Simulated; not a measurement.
# BiTeBr: the cost of one run

Program: an electronic-structure code. Level of theory: DFT PBE, scalar-relativistic, plane waves, PAW. These are calculated values, not measurements.

**1. The structure to begin with**

Symmetry: P4/nmm, No. 129, tetragonal system. Conventional cell: a = 5.018 Å, b = 5.018 Å, c = 8.741 Å, α = 90.00°, β = 90.00°, γ = 90.00°. Bi (site symmetry 4mm) is surrounded by 5 Br at 3.29 to 3.61 Å and 4 Te at 3.96 Å. Te (site symmetry -4m2) is surrounded by 4 Br at 3.46 Å and 4 Te at 3.55 Å and 4 Bi at 3.96 Å. 

Structure file:

```cif
data_structure
_symmetry_space_group_name_H-M 'P4/nmm:1'
_symmetry_Int_Tables_number 129
_cell_length_a 5.0185
_cell_length_b 5.0185
_cell_length_c 8.7412
_cell_angle_alpha 90.000
_cell_angle_beta 90.000
_cell_angle_gamma 90.000
_cell_volume 220.15
loop_
_atom_site_label
_atom_site_type_symbol
_atom_site_symmetry_multiplicity
_atom_site_Wyckoff_symbol
_atom_site_fract_x
_atom_site_fract_y
_atom_site_fract_z
_atom_site_occupancy
Bi1 Bi 2 c 0.00000 0.50000 0.35100 1
Te1 Te 2 a 0.00000 0.00000 0.00000 1
Br1 Br 2 c 0.00000 0.50000 0.72700 1
```

This is candidate A: MnVAs type (P4/nmm, No. 129).

(A quick probe on a coarse mesh, which set the mesh and smearing, is not shown.)

**3. A loose first relaxation (candidate A)**

input.yaml reads:

```yaml
crystal:
  lattice:
    - [5.0184925873, 0.0, 0.0]
    - [0.0, 5.0184925873, 0.0]
    - [0.0, 0.0, 8.7412378945]
  atoms:
    - { symbol: Bi, position: [0.0, 0.5, 0.351] }
    - { symbol: Bi, position: [0.5, 0.0, 0.649] }
    - { symbol: Te, position: [0.0, 0.0, 0.0] }
    - { symbol: Te, position: [0.5, 0.5, 0.0] }
    - { symbol: Br, position: [0.0, 0.5, 0.727] }
    - { symbol: Br, position: [0.5, 0.0, 0.273] }
basis:
  ecutwfc: 420
kpoints:
  mp_grid: { grid: [4, 4, 2] }
hamiltonian:
  xc: pbe
scf:
  occupations: { method: gaussian, width: 0.1 }
  lower_state_search: "off"
output:
  forces: true
  stress: true
  eigenvalues: true
relax:
  adjacent_minimum: "off"
  f_tol: 0.04
  max_steps: 70
  cell: { stress_tol: 0.4 }
```

The run is started by

```sh
> dft run input.yaml --threads 1 --pin off --max-ram 2560MiB --backend cpu --events-out ev --progress --plain --runs-dir out
```

Q: Estimate wall time and peak memory on 1 thread of Intel Xeon 6975P-C (Granite Rapids), shared host.

About 99 s, with a peak of 0.53 GiB.
